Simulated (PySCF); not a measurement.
# C2H8BNO3Si: a tour of settings, part 2 of 2

PySCF 2.14.0. Atoms count from 0. Earlier steps stand in the parts before.

## Step 6: Spin-spin couplings: PBE0/6-31G

What the job is given:

```
{"job": {"kind": "j", "xc": "PBE0", "basis": "6-31G"}, "charge": 0, "multiplicity": 1}
C     -2.790216    -0.086974    -0.447023
C     -1.278503    -0.095784    -0.363194
O     -0.600726    -0.839164    -1.054500
N     -0.748958     0.769124     0.520253
Si     0.969336     1.055421     0.916456
B      2.302946    -0.000115    -0.089828
O      2.086105    -0.932808    -1.031338
O      3.589139     0.283197     0.247068
H     -3.141216     0.903484    -0.729923
H     -3.215626    -0.343742     0.521060
H     -3.117073    -0.810842    -1.188221
H     -1.428744     1.317745     1.024320
H      0.940637     0.854683     2.380909
H      1.032436     2.523209     0.755821
H      1.149263    -1.096756    -1.234233
H      4.243601    -0.224251    -0.239039
```

Level: PBE0/6-31G indirect spin-spin coupling, non-relativistic, gas phase.

The log of the run:

```text
coarse grid: 14168 points
cycle   1  E = -675.0317069716  dE =  1.361e+00  |g| = 1.118e+00  |ddm| = 3.840e+00
cycle   2  E = -674.5045524863  dE =  5.272e-01  |g| = 1.972e+00  |ddm| = 3.265e+00
cycle   3  E = -675.2618413973  dE = -7.573e-01  |g| = 3.495e-01  |ddm| = 2.584e+00
cycle   4  E = -675.2865594096  dE = -2.472e-02  |g| = 8.173e-02  |ddm| = 4.021e-01
cycle   5  E = -675.2877816668  dE = -1.222e-03  |g| = 2.242e-02  |ddm| = 8.074e-02
cycle   6  E = -675.2879071061  dE = -1.254e-04  |g| = 5.921e-03  |ddm| = 2.507e-02
cycle   7  E = -675.2879138269  dE = -6.721e-06  |g| = 2.174e-03  |ddm| = 6.472e-03
final grid: 133144 points
cycle   8  E = -675.2108685745  dE = -2.823e-06  |g| = 1.300e-02  |ddm| = 2.193e-02
cycle   9  E = -675.2107743098  dE =  9.426e-05  |g| = 2.528e-02  |ddm| = 3.656e-02
cycle  10  E = -675.2109025143  dE = -1.282e-04  |g| = 2.038e-03  |ddm| = 2.616e-02
cycle  11  E = -675.2109034432  dE = -9.289e-07  |g| = 3.573e-04  |ddm| = 2.145e-03
cycle  12  E = -675.2109034661  dE = -2.287e-08  |g| = 1.095e-04  |ddm| = 3.488e-04
cycle  13  E = -675.2109034683  dE = -2.225e-09  |g| = 5.156e-05  |ddm| = 1.333e-04
cycle  14  E = -675.2109034688  dE = -5.275e-10  |g| = 1.063e-05  |ddm| = 4.784e-05
converged SCF energy = -675.2109034688

Indirect spin-spin couplings (Hz)
  i      j    bonds     total        FC       PSO       DSO        SD
  0 C    1 C    1     59.320    60.062    -1.025     0.283         -
  0 C    2 O    2     -3.859    -4.769     0.887     0.023         -
  0 C    3 N    2     -5.735    -5.945     0.197    -0.004     0.017
  0 C    4 Si   3     -1.930    -1.815    -0.062     0.047    -0.101
  0 C    6 O    5     -0.404    -0.416    -0.011     0.023         -
  0 C    8 H    1    142.532   140.541     1.198     0.794         -
  0 C    9 H    1    142.419   140.426     1.199     0.794         -
  0 C   10 H    1    151.566   149.789     1.007     0.770         -
  0 C   11 H    3      1.235     1.090    -0.070     0.214         -
  0 C   12 H    4     -0.328    -0.214     0.072    -0.186         -
  0 C   13 H    4     -0.316    -0.202     0.073    -0.187         -
  0 C   14 H    6     -0.236    -0.213     0.083    -0.107         -
  1 C    2 O    1     17.698     5.856    12.011    -0.169         -
  1 C    3 N    1    -14.804   -17.928     3.314    -0.146    -0.044
  1 C    4 Si   2      0.742     0.686     0.101     0.009    -0.055
  1 C    5 B    3      1.005     1.054    -0.061     0.022    -0.010
  1 C    8 H    2     -5.973    -6.052    -0.022     0.102         -
  1 C    9 H    2     -6.036    -6.120    -0.020     0.104         -
  1 C   10 H    2     -7.509    -7.373    -0.200     0.064         -
  1 C   11 H    2     -0.524     1.007    -1.317    -0.214         -
  1 C   12 H    3      2.465     2.704    -0.014    -0.225         -
  1 C   13 H    3      2.666     2.912    -0.011    -0.235         -
  1 C   14 H    5     -0.514    -0.486    -0.114     0.086         -
  1 C   15 H    5     -0.301    -0.076     0.033    -0.258         -
  2 O    3 N    2      1.250     2.698    -2.219    -0.006     0.777
  2 O    4 Si   3     -0.667    -0.571    -0.120     0.003     0.021
  2 O    5 B    4      0.294     0.292     0.039    -0.037    -0.000
  2 O    8 H    3     -1.692    -2.076     0.167     0.216         -
  2 O    9 H    3     -1.674    -2.053     0.164     0.215         -
  2 O   10 H    3     -0.865    -1.220     0.389    -0.034         -
  2 O   11 H    3     -0.191    -1.772     1.189     0.393         -
  2 O   12 H    4     -0.344    -0.578     0.103     0.132         -
  2 O   13 H    4     -0.306    -0.546     0.102     0.138         -
  2 O   14 H    6      5.474     5.835     0.346    -0.707         -
  3 N    4 Si   1      8.607     8.605    -0.661     0.052     0.611
  3 N    5 B    2     -1.102    -1.092    -0.001    -0.010     0.001
  3 N    6 O    3     -0.038    -0.032    -0.002    -0.001    -0.004
  3 N    7 O    3      1.624     1.634    -0.001    -0.012     0.003
  3 N    8 H    3     -0.172    -0.237     0.064    -0.022     0.023
  3 N    9 H    3     -0.167    -0.233     0.063    -0.021     0.023
  3 N   10 H    3     -2.123    -2.246    -0.053     0.179    -0.003
  3 N   11 H    1    -77.086   -74.052    -2.359    -0.547    -0.128
  3 N   12 H    2     -1.961    -1.907    -0.046    -0.017     0.008
  3 N   13 H    2     -2.077    -2.022    -0.045    -0.018     0.008
  3 N   15 H    4     -0.712    -0.814    -0.032     0.135     0.000
  4 Si   5 B    1   -144.927  -144.154     0.285    -0.185    -0.873
  4 Si   6 O    2      0.147    -0.352     0.163    -0.002     0.338
  4 Si   7 O    2     30.822    30.619     0.202     0.007    -0.006
  4 Si   8 H    4      0.467     0.437    -0.057     0.143    -0.056
  4 Si   9 H    4      0.483     0.452    -0.057     0.142    -0.055
  4 Si  10 H    4     -1.338    -1.428    -0.097     0.220    -0.033
  4 Si  11 H    2      0.773     0.191     0.364     0.225    -0.008
  4 Si  12 H    1   -176.449  -177.229     1.370    -0.366    -0.224
  4 Si  13 H    1   -176.876  -177.653     1.365    -0.366    -0.223
  4 Si  14 H    3     -2.202    -1.922    -0.190    -0.100     0.011
  4 Si  15 H    3    -15.817   -16.064    -0.161     0.392     0.017
  5 B    6 O    1    -13.082   -18.123     5.317    -0.177    -0.100
  5 B    7 O    1     -7.319   -11.622     4.580    -0.169    -0.108
  5 B   11 H    3      5.351     5.698     0.100    -0.456     0.009
  5 B   12 H    2      0.804     0.920    -0.060    -0.090     0.034
  5 B   13 H    2      0.543     0.661    -0.059    -0.093     0.034
  5 B   14 H    2     -0.355     1.263    -1.046    -0.573     0.001
  5 B   15 H    2     -5.832    -4.091    -0.902    -0.785    -0.053
  6 O   11 H    4      0.257     0.086    -0.024     0.195         -
  6 O   12 H    3     -0.628    -0.786     0.015     0.144         -
  6 O   13 H    3     -0.626    -0.786     0.013     0.147         -
  6 O   14 H    1    -83.010   -76.010    -6.361    -0.639         -
  6 O   15 H    3     -0.334    -1.171     0.893    -0.056         -
  7 O   11 H    4     -1.353    -1.480    -0.045     0.173         -
  7 O   12 H    3      1.087     1.055     0.002     0.031         -
  7 O   13 H    3      1.145     1.115     0.002     0.028         -
  7 O   14 H    3     -1.783    -2.413     0.258     0.373         -
  7 O   15 H    1    -70.027   -59.893    -9.562    -0.572         -
  8 H    9 H    2    -22.614   -21.495     1.238    -2.357         -
  8 H   10 H    2    -20.329   -18.953     1.074    -2.449         -
  8 H   11 H    4      0.273    -0.552    -0.555     1.380         -
  8 H   13 H    5      0.288     0.433     0.056    -0.201         -
  8 H   14 H    7     -0.306     0.005     0.208    -0.519         -
  8 H   15 H    7     -0.561    -0.012     0.230    -0.779         -
  9 H   10 H    2    -20.379   -19.005     1.076    -2.450         -
  9 H   11 H    4      0.263    -0.551    -0.549     1.363         -
  9 H   12 H    5      0.335     0.474     0.053    -0.192         -
  9 H   14 H    7     -0.306     0.009     0.212    -0.527         -
  9 H   15 H    7     -0.564    -0.011     0.232    -0.784         -
 10 H   11 H    4     -0.443     0.607     0.659    -1.708         -
 10 H   12 H    5     -0.655    -0.005     0.334    -0.984         -
 10 H   13 H    5     -0.644     0.011     0.335    -0.990         -
 10 H   15 H    7     -0.470     0.022     0.214    -0.706         -
 11 H   12 H    3      0.664     0.594     0.002     0.068         -
 11 H   13 H    3      0.822     0.709    -0.010     0.123         -
 11 H   14 H    5     -0.918     0.069     0.301    -1.288         -
 11 H   15 H    5     -0.311     0.815     0.396    -1.521         -
 12 H   13 H    2    -10.334    -9.202     0.053    -1.186         -
 12 H   14 H    4     -0.985    -0.142     0.069    -0.913         -
 12 H   15 H    4     -2.348    -1.083     0.374    -1.639         -
 13 H   14 H    4     -0.996    -0.122     0.076    -0.951         -
 13 H   15 H    4     -2.352    -1.088     0.375    -1.639         -
 14 H   15 H    4     -2.764    -0.530     0.463    -2.698         -
```

It took 16 s on 1 thread of Arm Neoverse V2, shared host; peak memory 0.67 GiB.

This basis has no tight s functions, so the Fermi-contact terms are rough.

In short: J(Si4,H12) -176.7 Hz, J(C0,H8) 145.5 Hz, J(Si4,B5) -144.9 Hz (means over like pairs).

## Step 7: Run by run: spin-spin couplings

Couplings (Hz), each a mean over the pairs like the one named, with basis size and wall time:

| run | Si4–H12 | Si4–B5 | C0–C1 | C0–H8 | B5–O6 | N3–H11 | C1–N3 | functions | time |
| --- | --- | --- | --- | --- | --- | --- | --- | --- | --- |
| LDA/ANO-RCC-VDZP | -240.8 | -178.6 | 91.9 | 81.3 | -77.2 | -52.6 | -47.8 | 156 | 55 s |
| PBE0/6-31G | -176.7 | -144.9 | 59.3 | 145.5 | -10.2 | -77.1 | -14.8 | 92 | 16 s |

## Step 8: What came out

This closing draws on all 2 parts.

| quantity | value |
| --- | --- |
| lowest singlet (KT2/aug-cc-pVDZ) | 5.24 eV (237 nm), f = 0.000 |
| brightest single state of those computed | state 25, 7.23 eV, f = 0.101 |
| lowest triplet | 5.13 eV |
| shieldings of C, H, O (PBE0/6-311G**, benzene, a mean where the table joins atoms) | C1 12.4, C0 164.4, H14 24.7, H12 27.2, H11 27.8, H8 30.0, O2 -41.9, O6 177.8 ppm and more |
| largest coupling of the table (LDA/ANO-RCC-VDZP) | 1J(Si,H) Si4–H12, -240.8 Hz |
| range of J(Si4,H12), mean over like pairs | -240.8 to -176.7 Hz |
| property runs in this session | 5, of which 1 failed and 0 gave unsound results |

In words: Single values in the summary come from the first run of each kind that ended normally (KT2/aug-cc-pVDZ; PBE0/6-311G**; LDA/ANO-RCC-VDZP), which need not be the best level. The lowest singlet, at 5.24 eV, is HOMO→LUMO 0.99 and is dark; of the 25 states computed, the strongest absorption comes from state 25 at 7.23 eV (the last computed, so partners may be missing). The lowest triplet lies 0.11 eV below the lowest singlet (triplets in Tamm-Dancoff, singlets in full TDDFT). States above −ε(HOMO) lie where TDDFT describes them poorly and they hang on the basis; the brightest is among them. At PBE0/6-311G**: The largest span, 586 ppm, is at O2, where the paramagnetic term is -445 ppm. In the run at LDA/ANO-RCC-VDZP, the largest coupling of the table is Si4–H12 (mean over like pairs), -240.8 Hz, of which the Fermi-contact term gives -241.1 Hz. Couplings across rotatable bonds belong to this one conformer; where others are populated, the observed values are averages. The coupling Si4–H12, as a mean over pairs of its kind, runs from -240.8 Hz (LDA/ANO-RCC-VDZP) to -176.7 Hz (PBE0/6-31G). Couplings from bases without tight functions are rough.
